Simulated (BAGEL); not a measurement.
# ROHF/6-31G(d) (density fitting with qzvpp-jkfit, spherical functions) run of C2H6Si2 (SMILES C=C[Si][SiH3])

Aim: the vertical ionisation energy of C2H6Si2 at ROHF/6-31G* (density fitting with qzvpp-jkfit, spherical functions), from 2 runs. 

The results are computed with BAGEL 1.2.2.

11 further runs of the same task are left out: 11 set aside as unsound or not needed.

### Step 1. The molecule

C2H6Si2 has 10 atoms, charge 0, and is taken as a triplet. SMILES: `C=C[Si][SiH3]`. The coordinates come from a GFN2-xTB relaxation.

Bond lengths: C1–C2 1.343 Å, C2–Si3 1.858 Å, Si3–Si4 2.276 Å, C1–H5 1.078 Å, C1–H6 1.078 Å, C2–H7 1.084 Å, Si4–H8 1.472 Å, Si4–H9 1.468 Å, Si4–H10 1.470 Å. Some angles: C1–C2–Si3 123.8°, C2–Si3–Si4 126.7°, C1–C2–H7 117.8°, Si3–C2–H7 118.4°, C2–C1–H5 122.1°, C2–C1–H6 121.9°, Si3–Si4–H8 114.1°, Si3–Si4–H9 105.5°, Si3–Si4–H10 116.6°, H5–C1–H6 116.0°.

### Step 2. The energy at ROHF/6-31G(d) (density fitting with qzvpp-jkfit, spherical functions)

Input file input.json:

```json
{ "bagel": [

{
  "title": "molecule",
  "basis": "6-31gs.json",
  "df_basis": "qzvpp-jkfit",
  "angstrom": true,
  "geometry": [
    { "atom": "C", "xyz": [   -0.480580,    1.173710,   -1.536960 ] },
    { "atom": "C", "xyz": [    0.789720,    0.811770,   -1.296000 ] },
    { "atom": "Si", "xyz": [    1.304440,   -0.261300,    0.130290 ] },
    { "atom": "Si", "xyz": [   -0.063370,   -1.202460,    1.687760 ] },
    { "atom": "H", "xyz": [   -0.749190,    1.804830,   -2.368200 ] },
    { "atom": "H", "xyz": [   -1.294260,    0.849010,   -0.908250 ] },
    { "atom": "H", "xyz": [    1.556590,    1.175980,   -1.970720 ] },
    { "atom": "H", "xyz": [   -0.754460,   -2.416790,    1.224210 ] },
    { "atom": "H", "xyz": [    0.813870,   -1.589550,    2.799410 ] },
    { "atom": "H", "xyz": [   -1.122760,   -0.345190,    2.238470 ] }
  ]
},
{
  "title": "rohf",
  "nopen": 2
},
{
  "title": "print",
  "file": "orbitals.molden",
  "orbitals": true
}

]}
```

The basis set 6-31G* is read from a file made from the Basis Set Exchange's data (not shown).

Run with:

```sh
BAGEL_NUM_THREADS=1 BAGEL input.json > input.out
```

The log of the run:

```text
* using 1 threads per process

  ===============================================================
  ===============================================================

  *** Geometry ***

  { "atom" : "C", "xyz" : [     -0.908165,      2.217990,     -2.904433 ] },
  { "atom" : "C", "xyz" : [      1.492355,      1.534023,     -2.449085 ] },
  { "atom" : "Si", "xyz" : [      2.465034,     -0.493785,      0.246212 ] },
  { "atom" : "Si", "xyz" : [     -0.119752,     -2.272320,      3.189404 ] },
  { "atom" : "H", "xyz" : [     -1.415764,      3.410634,     -4.475249 ] },
  { "atom" : "H", "xyz" : [     -2.445797,      1.604396,     -1.716344 ] },
  { "atom" : "H", "xyz" : [      2.941529,      2.222280,     -3.724121 ] },
  { "atom" : "H", "xyz" : [     -1.425723,     -4.567071,      2.313422 ] },
  { "atom" : "H", "xyz" : [      1.537991,     -3.003814,      5.290118 ] },
  { "atom" : "H", "xyz" : [     -2.121709,     -0.652315,      4.230095 ] },

  Number of auxiliary basis functions:      514

  Since a DF basis is specified, we compute 2- and 3-index integrals:
    o Being stored without compression. Storage requirement is 0.024 GB

  Number of basis functions:       76
  Number of electrons      :       46

    * METHOD: MOLECULE                             0.30

  *** Open-shell HF ***

  === Nuclear Repulsion ===
   176.9512131756

      * DIIS with orbital gradients will be used.

  === ROHF iteration (6-31gs.json) ===
      0       -656.75617431          0.03109486           0.14
      1       -656.88617978          0.02046463           0.14
      2       -656.93331892          0.01100490           0.14
      3       -656.95370170          0.00240347           0.14
      4       -656.95830477          0.00109013           0.14
      5       -656.95967642          0.00050663           0.14
      6       -656.95996409          0.00013162           0.13
      7       -656.96007720          0.00003411           0.14
      8       -656.96007478          0.00001363           0.14
      9       -656.96007742          0.00000504           0.14
     10       -656.96007842          0.00000213           0.14
     11       -656.96007891          0.00000075           0.14
     12       -656.96007909          0.00000034           0.14
     13       -656.96007914          0.00000011           0.13
     14       -656.96007918          0.00000005           0.13
     15       -656.96007918          0.00000002           0.13
     16       -656.96007918          0.00000001           0.13
    * SCF iteration converged.

    * S^2 (ROHF) is 2.0000

    * Permanent dipole moment:
           (    0.071769,    -0.201092,     0.269378) a.u.

    * METHOD: ROHF                                 2.52

    * METHOD: PRINT                                0.02

  ===============================================================
```

Wall time 3 s (1 thread of Arm Neoverse V1, shared host); peak memory 0.12 GiB.

### Step 3. The doublet cation

Edit input.json of step 2 so:

```diff
@@ -6,3 +6,3 @@
   "df_basis": "qzvpp-jkfit",
-  "angstrom": true,
+  "angstrom": "true",
   "geometry": [
@@ -22,3 +22,4 @@
   "title": "rohf",
-  "nopen": 2
+  "charge": 1,
+  "nopen": 1
 },
@@ -27,3 +28,3 @@
   "file": "orbitals.molden",
-  "orbitals": true
+  "orbitals": "true"
 }
```

The basis set 6-31G* is read from a file made from the Basis Set Exchange's data (not shown).

Run with:

```sh
BAGEL_NUM_THREADS=1 BAGEL input.json > input.out
```

The log of the run:

```text
* using 1 threads per process

  ===============================================================
  ===============================================================

  *** Geometry ***

  { "atom" : "C", "xyz" : [     -0.908165,      2.217990,     -2.904433 ] },
  { "atom" : "C", "xyz" : [      1.492355,      1.534023,     -2.449085 ] },
  { "atom" : "Si", "xyz" : [      2.465034,     -0.493785,      0.246212 ] },
  { "atom" : "Si", "xyz" : [     -0.119752,     -2.272320,      3.189404 ] },
  { "atom" : "H", "xyz" : [     -1.415764,      3.410634,     -4.475249 ] },
  { "atom" : "H", "xyz" : [     -2.445797,      1.604396,     -1.716344 ] },
  { "atom" : "H", "xyz" : [      2.941529,      2.222280,     -3.724121 ] },
  { "atom" : "H", "xyz" : [     -1.425723,     -4.567071,      2.313422 ] },
  { "atom" : "H", "xyz" : [      1.537991,     -3.003814,      5.290118 ] },
  { "atom" : "H", "xyz" : [     -2.121709,     -0.652315,      4.230095 ] },

  Number of auxiliary basis functions:      514

  Since a DF basis is specified, we compute 2- and 3-index integrals:
    o Being stored without compression. Storage requirement is 0.024 GB

  Number of basis functions:       76
  Number of electrons      :       46

    * METHOD: MOLECULE                             0.28

  *** Open-shell HF ***

  === Nuclear Repulsion ===
   176.9512131756

      * DIIS with orbital gradients will be used.

  === ROHF iteration (6-31gs.json) ===
      0       -656.57214762          0.02713279           0.14
      1       -656.69251028          0.01235930           0.14
      2       -656.71140709          0.00593816           0.13
      3       -656.71628485          0.00145466           0.14
      4       -656.71717406          0.00048462           0.14
      5       -656.71738768          0.00024023           0.13
      6       -656.71744006          0.00008134           0.14
      7       -656.71746760          0.00002808           0.13
      8       -656.71747342          0.00001271           0.14
      9       -656.71747561          0.00000593           0.13
     10       -656.71747622          0.00000397           0.14
     11       -656.71747650          0.00000274           0.14
     12       -656.71747649          0.00000141           0.13
     13       -656.71747654          0.00000047           0.14
     14       -656.71747653          0.00000020           0.14
     15       -656.71747653          0.00000008           0.13
     16       -656.71747653          0.00000003           0.14
     17       -656.71747653          0.00000001           0.13
     18       -656.71747653          0.00000001           0.14
    * SCF iteration converged.

    * S^2 (ROHF) is 0.7500

    * Permanent dipole moment:
           (   -0.331532,    -0.354841,     0.562302) a.u.

    * METHOD: ROHF                                 2.75

    * METHOD: PRINT                                0.02

  ===============================================================
```

It took 3.3 s on 1 thread of Arm Neoverse V1, shared host; peak memory 0.12 GiB.

### Step 4. What came out

Level: ROHF/6-31G* (density fitting with qzvpp-jkfit, spherical functions).

```
                                          quantity          value
                     triplet C2H6Si2: total energy  -656.96008 Eh
                    triplet C2H6Si2: dipole moment         0.87 D
                             triplet C2H6Si2: ⟨S²⟩          2.000
                      doublet cation: total energy  -656.71748 Eh
                              doublet cation: ⟨S²⟩          0.750
vertical ionisation energy (to the doublet cation)       6.602 eV
```

In words: Removing an electron at fixed nuclei costs 6.60 eV (152 kcal/mol).
